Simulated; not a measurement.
# HgI2: response at fixed volumes

This session takes HgI2 and sets out to find the volume at zero pressure and see how it responds at chosen volumes.

Computed with an electronic-structure code (DFT LDA, scalar-relativistic, plane waves, PAW, unless a step's input says otherwise).

1 further run of the same task is left out (it didn't finish).

### 1 The structure to begin with

The structure is cubic, space group Fm-3m (No. 225). The conventional cell has a = 7.659 Å, b = 7.659 Å, c = 7.659 Å, α = 90.00°, β = 90.00°, γ = 90.00°. Hg (site symmetry m-3m) is surrounded by 8 I at 3.32 Å. Around I (site symmetry -43m) lie 4 Hg at 3.32 Å.

Coordinates:

```
Hg I
1.0
     0.00000    3.82968    3.82968
     3.82968    0.00000    3.82968
     3.82968    3.82968    0.00000
Hg I
1 2
Direct
  0.00000 0.00000 0.00000
  0.25000 0.25000 0.25000
  0.75000 0.75000 0.75000
```

This is a trial structure built by rule; it need not be a known or stable form of this composition.

The cell is the ideal cubic fluorite prototype; whether it is the stable structure of this composition wasn't checked.

### 2 Seeking zero pressure, try 1

Input file input.yaml:

```yaml
crystal:
  lattice:
    - [0.0, 3.8296798056, 3.8296798056]
    - [3.8296798056, 0.0, 3.8296798056]
    - [3.8296798056, 3.8296798056, 0.0]
  atoms:
    - { symbol: Hg, position: [0.0, 0.0, 0.0] }
    - { symbol: I, position: [0.25, 0.25, 0.25] }
    - { symbol: I, position: [0.75, 0.75, 0.75] }
basis:
  ecutwfc: 420
kpoints:
  mp_grid: { grid: [4, 4, 4] }
hamiltonian:
  xc: lda
scf:
  occupations: { method: gaussian, width: 0.05 }
output:
  forces: true
  stress: true
  eigenvalues: true
```

Started as:

```sh
dft run input.yaml --threads 1 --pin off --max-ram 1228MiB --backend cpu --events-out ev --progress --plain --runs-dir out
```

The log of the run, cut to the lines that bear on the results:

```text
[...]
SCF converged after 6 iterations
Free energy (F): -28233.597671 eV
[...]
E sigma→0 (E₀):  -28233.596453 eV
Entropy (-TS):   -0.002437 eV (-0.812 meV/atom)
Fermi energy:    6.361782 eV
[...]
--- Forces (eV/Å), atoms counted from 1 ---
  atom   1  Hg    -0.00000000     0.00000000    -0.00000000
  atom   2  I      0.00000000     0.00000000     0.00000000
  atom   3  I      0.00000000     0.00000000    -0.00000000
[...]
--- Stress (GPa, compression-positive) ---
       -2.767720      -0.000000      -0.000000
       -0.000000      -2.767720       0.000000
       -0.000000       0.000000      -2.767720
  P = ⅓ Tr σ = -2.7677 GPa (-27.677 kbar)
--- Band table (eV; the first three rows and the last of 8) ---
[...]
```

Wall time 3.4 s (1 thread of an Arm CPU, shared host); peak memory 0.39 GiB.

### 3 Coarse point 2 of the search for the rest volume

Changes to input.yaml since step 2:

```diff
@@ -2,5 +2,5 @@
   lattice:
-    - [0.0, 3.8296798056, 3.8296798056]
-    - [3.8296798056, 0.0, 3.8296798056]
-    - [3.8296798056, 3.8296798056, 0.0]
+    - [0.0, 3.8000074999, 3.8000074999]
+    - [3.8000074999, 0.0, 3.8000074999]
+    - [3.8000074999, 3.8000074999, 0.0]
   atoms:
```

Started as:

```sh
dft run input.yaml --threads 1 --pin off --max-ram 1228MiB --backend cpu --events-out ev --progress --plain --runs-dir out
```

The log of the run, cut to the lines that bear on the results:

```text
[...]
SCF converged after 6 iterations
Free energy (F): -28233.638414 eV
[...]
E sigma→0 (E₀):  -28233.637253 eV
Entropy (-TS):   -0.002321 eV (-0.774 meV/atom)
Fermi energy:    6.702299 eV
[...]
--- Forces (eV/Å), atoms counted from 1 ---
  atom   1  Hg    -0.00000000     0.00000000    -0.00000000
  atom   2  I      0.00000000     0.00000000    -0.00000000
  atom   3  I      0.00000000     0.00000000    -0.00000000
[...]
--- Stress (GPa, compression-positive) ---
       -2.255140       0.000000       0.000000
        0.000000      -2.255140      -0.000000
       -0.000000       0.000000      -2.255140
  P = ⅓ Tr σ = -2.2551 GPa (-22.551 kbar)
--- Band table (eV; the first three rows and the last of 8) ---
[...]
```

Wall time 3.2 s (1 thread of an Arm CPU, shared host); peak memory 0.38 GiB.

### 4 Coarse point 3 of the search for the rest volume

Changes to input.yaml since step 3:

```diff
@@ -2,5 +2,5 @@
   lattice:
-    - [0.0, 3.8000074999, 3.8000074999]
-    - [3.8000074999, 0.0, 3.8000074999]
-    - [3.8000074999, 3.8000074999, 0.0]
+    - [0.0, 3.6990166, 3.6990166]
+    - [3.6990166, 0.0, 3.6990166]
+    - [3.6990166, 3.6990166, 0.0]
   atoms:
```

Started as:

```sh
dft run input.yaml --threads 1 --pin off --max-ram 1228MiB --backend cpu --events-out ev --progress --plain --runs-dir out
```

The log of the run, cut to the lines that bear on the results:

```text
[...]
SCF converged after 6 iterations
Free energy (F): -28233.698754 eV
[...]
E sigma→0 (E₀):  -28233.697778 eV
Entropy (-TS):   -0.001953 eV (-0.651 meV/atom)
Fermi energy:    7.962721 eV
[...]
--- Forces (eV/Å), atoms counted from 1 ---
  atom   1  Hg     0.00000000    -0.00000000     0.00000000
  atom   2  I     -0.00000000     0.00000000     0.00000000
  atom   3  I     -0.00000000     0.00000000     0.00000000
[...]
--- Stress (GPa, compression-positive) ---
        0.207279       0.000000      -0.000000
       -0.000000       0.207279       0.000000
       -0.000000      -0.000000       0.207279
  P = ⅓ Tr σ = 0.2073 GPa (2.073 kbar)
--- Band table (eV; the first three rows and the last of 8) ---
[...]
```

Wall time 3.2 s (1 thread of an Arm CPU, shared host); peak memory 0.38 GiB.

Symmetry fixes shape and atoms, so only the volume is sought, on a coarse mesh:

```
try  volume (Å³/atom)  pressure (GPa)
  1            37.445           -2.77
  2            36.582           -2.26
  3            33.742            0.21
```

### 5 Single point at 1.046 V0

Input file input.yaml:

```yaml
crystal:
  lattice:
    - [0.0, 3.7549, 3.7549]
    - [3.7549, 0.0, 3.7549]
    - [3.7549, 3.7549, 0.0]
  atoms:
    - { symbol: Hg, position: [0.0, 0.0, 0.0] }
    - { symbol: I, position: [0.25, 0.25, 0.25] }
    - { symbol: I, position: [0.75, 0.75, 0.75] }
basis:
  ecutwfc: 420
kpoints:
  mp_grid: { grid: [10, 10, 10] }
hamiltonian:
  xc: lda
scf:
  occupations: { method: fermi_dirac, width: 0.15 }
output:
  forces: true
  stress: true
  eigenvalues: true
```

Started as:

```sh
dft run input.yaml --threads 1 --pin off --max-ram 1228MiB --backend cpu --events-out ev --progress --plain --runs-dir out
```

The log of the run, cut to the lines that bear on the results:

```text
Warning: RAYON_NUM_THREADS=1 ignored (pool sized by the plan → 1); use --threads N
band count auto-derived: 34 (N_el = 54.0; filled up to band 27; 33 by the electrons, moments and atoms)
[...]
Pseudopotentials: kind: paw
Pseudopotential: Hg, paw, valence charge 20, recommended cutoff 420 eV (normal), Hg.paw
Pseudopotential: I, paw, valence charge 17, recommended cutoff 420 eV (normal), I.paw
Functional definition: SPW92
[...]
Crystal: 3 atoms, lattice volume = 105.883 Å³
Basis set: ecut = 420 eV, 2085 PW (Γ)
Bands: 34, of which v1, the nominal top of the filled ones, is band 27 counted from 1 (26 counted from 0)
Symmetry: 48 space group operations
Space group: Fm-3m (ITA 225), of the structure as read, at distance tolerance 4.7e-5 Å
k-points: 47 of 1000
[...]
SCF iter   1: F=—  HF=-28233.746582 eV  |F-HF|=—  |Δ(HF+E_count)|=         —  Δρ=4.28e-3  dr2=7.90e-3  ethr=1.77e-3  ⟨swp⟩=8.1  Hψ=7189  notcnv=0  defer=27
[...]
SCF iter   6: F=-28233.743944 eV  HF=-28233.743944 eV  |F-HF|=2.15e-8  |Δ(HF+E_count)|=   5.37e-7  Δρ=5.25e-6  dr2=3.62e-8  ethr=1.85e-10  ⟨swp⟩=10.6  Hψ=7451  notcnv=0
[...]
SCF converged after 6 iterations
Free energy (F): -28233.743944 eV
[...]
E sigma→0 (E₀):  -28233.646923 eV
Entropy (-TS):   -0.194042 eV (-64.681 meV/atom)
Fermi energy:    7.326810 eV
[...]
--- Forces (eV/Å), atoms counted from 1 ---
  atom   1  Hg     0.00000000    -0.00000000     0.00000000
  atom   2  I      0.00000000     0.00000000     0.00000000
  atom   3  I     -0.00000000    -0.00000000     0.00000000
[...]
--- Stress (GPa, compression-positive) ---
       -0.941906       0.000000      -0.000000
       -0.000000      -0.941906      -0.000000
        0.000000       0.000000      -0.941906
  P = ⅓ Tr σ = -0.9419 GPa (-9.419 kbar)
--- Band table (eV; the first three rows and the last of 47) ---
[...]
```

Run time: 15 s. Hardware: 1 thread of an Arm CPU, shared host; peak memory 0.47 GiB.

### 6 Phonons at Γ at 1.046 V0

Changes to input.yaml since step 5:

```diff
@@ -18,4 +18,5 @@
 output:
-  forces: true
-  stress: true
   eigenvalues: true
+phonons:
+  method: dfpt
+  eigenvectors: true
```

Started as:

```sh
dft run input.yaml --threads 1 --pin off --max-ram 1228MiB --backend cpu --events-out ev --progress --plain --runs-dir out
```

The log of the run:

```text
Warning: RAYON_NUM_THREADS=1 ignored (pool sized by the plan → 1); use --threads N
band count auto-derived: 34 (N_el = 54.0; filled up to band 27; 33 by the electrons, moments and atoms)
zone centre: on kpoints.mp_grid the ground state, and the responses unless they are solved on pairs of k-points, stand on 102 of the mesh's 1000 k-points, reduced under 8 symmetry operations, with k and −k counted as one. Each operation leaves every solved displacement unchanged or reverses it
Engine: dft, aarch64-unknown-linux-gnu
[... 4 set-up lines as earlier in the session ...]
  exchange = slater_x
  correlation = pw_c
Crystal: 3 atoms, lattice volume = 105.883 Å³
Basis set: ecut = 420 eV, 2085 PW (Γ), exchange–correlation on 72×72×72 points (8 copies of the dense FFT grid, shifted against one another)
Bands: 34, of which v1, the nominal top of the filled ones, is band 27 counted from 1 (26 counted from 0)
[... 1 set-up line as earlier in the session ...]
k-points: 102 of 1000 (irreducible under 8 space group operations, time reversal used)
Non-local potential: Hg, projectors of the file, l = 0: 3, l = 1: 2, l = 2: 2, l = 3: 1
Non-local potential: I, projectors of the file, l = 0: 2, l = 1: 2, l = 2: 2, l = 3: 2
PAW form: soft (Blöchl's): semilocal exchange-correlation on the pseudo side does not see the compensation charge
PAW frozen core: Hg, regenerated for the run's functional, and the local potential with it (the file was generated under x = pbe(κ = 0.804, μ = 0.2195149727645171), c = pbe(β = 0.06672455060314922))
PAW frozen core: I, regenerated for the run's functional, and the local potential with it (the file was generated under x = pbe(κ = 0.804, μ = 0.2195149727645171), c = pbe(β = 0.06672455060314922))
PAW one-centre angular grid: Hg, 590 points (default); XC on 64 Gauss nodes
PAW one-centre angular grid: I, 590 points (default); XC on 64 Gauss nodes
Initial density: superposition of atomic densities (neutral atoms: chi_scale 0, normalization atom), corrected by the library's trained network
Initial wavefunctions: pseudopotential atomic-orbital guess
Functional: x = slater, c = lda
SCF iter   1: F=—  HF=-28233.746576 eV  |F-HF|=—  |Δ(HF+E_count)|=         —  Δρ=4.28e-3  dr2=7.91e-3  ethr=1.77e-3  ⟨swp⟩=7.9  Hψ=15560  notcnv=0  defer=63
preconditioner: auto → LDOS  [metal: Δε(μ)=0.017 eV  Ē_g=10.886 eV  σ=0.150 eV  W_gap=0.03  n_scr=26 (ndim 8)  ℏωp=18.4 eV  f_vac=0.128  D(μ)=2.59/eV (n_scr^D=14)  β→1.0]
SCF iter   2: F=—  HF=-28233.744788 eV  |F-HF|=—  |Δ(HF+E_count)|=   1.79e-3  Δρ=1.61e-3  dr2=2.25e-3  ethr=1.46e-5  ⟨swp⟩=2.0  Hψ=6710  notcnv=0  defer=64
SCF iter   3: F=—  HF=-28233.744065 eV  |F-HF|=—  |Δ(HF+E_count)|=   7.23e-4  Δρ=5.65e-4  dr2=2.69e-4  ethr=4.17e-6  ⟨swp⟩=2.0  Hψ=6041  notcnv=0  defer=64
SCF iter   4: F=—  HF=-28233.743950 eV  |F-HF|=—  |Δ(HF+E_count)|=   1.15e-4  Δρ=8.69e-5  dr2=1.39e-5  ethr=4.98e-7  ⟨swp⟩=2.0  Hψ=5392  notcnv=0  defer=64
SCF iter   5: F=—  HF=-28233.743943 eV  |F-HF|=—  |Δ(HF+E_count)|=   7.24e-6  Δρ=3.01e-5  dr2=7.98e-7  ethr=2.58e-8  ⟨swp⟩=2.0  Hψ=5651  notcnv=0  defer=64
SCF iter   6: F=—  HF=-28233.743944 eV  |F-HF|=—  |Δ(HF+E_count)|=   1.68e-6  Δρ=5.27e-6  dr2=3.65e-8  ethr=1.48e-9  ⟨swp⟩=2.0  Hψ=5725  notcnv=0  defer=64
SCF iter   7: F=—  HF=-28233.743944 eV  |F-HF|=—  |Δ(HF+E_count)|=   6.96e-9  Δρ=5.47e-7  dr2=1.72e-10  ethr=6.75e-11  ⟨swp⟩=2.0  Hψ=4489  notcnv=0  defer=64
SCF iter   8: F=-28233.743944 eV  HF=-28233.743944 eV  |F-HF|=7.28e-12  |Δ(HF+E_count)|=  7.28e-12  Δρ=5.70e-8  dr2=4.01e-12  ethr=1.00e-12  ⟨swp⟩=12.1  Hψ=19516  notcnv=0
SCF 1 converged in 8 iterations: F = -28233.743944 eV  dr2 = 4.01e-12
DFPT response loops at Γ: preconditioner auto → Kerker (q_TF=auto, 2.439 Å⁻¹) (partly filled bands, converged f_vac=0.127); β = 1.00, the filter's whole step (`scf.mixing.beta` (0.50) is not read by the response loops under this deck's `scf.mixing.preconditioner`; to damp them name `kerker` or `kerker_dos`, under which they read `scf.mixing.beta`, and type it under 1.00, their step now; both keys bind the ground state too); Broyden in place of MSR1
the run's response loops start from zero, take more passes and end by a threshold: the memory limit or budget leaves too little room for the subspace of the ground state's own states beside the solves, or none could be made (phonons.method)
```

Wall time 3.9 min (1 thread of an Arm CPU, shared host).

The run hit its time limit, so its numbers aren't used.

### 7 What came out

```
                                            quantity                     value
reference volume V0, last point of the coarse search  33.74 Å³/atom at 0.2 GPa
                           pressure, gap at 1.046 V0    -0.9 GPa, none (metal)
```

What this shows: 1 run did not end normally (timeout), so the aim is met only in part. At 1.046 V0 the finer mesh gives -0.9 GPa and no gap. The runs treat Hg, I without spin-orbit coupling.
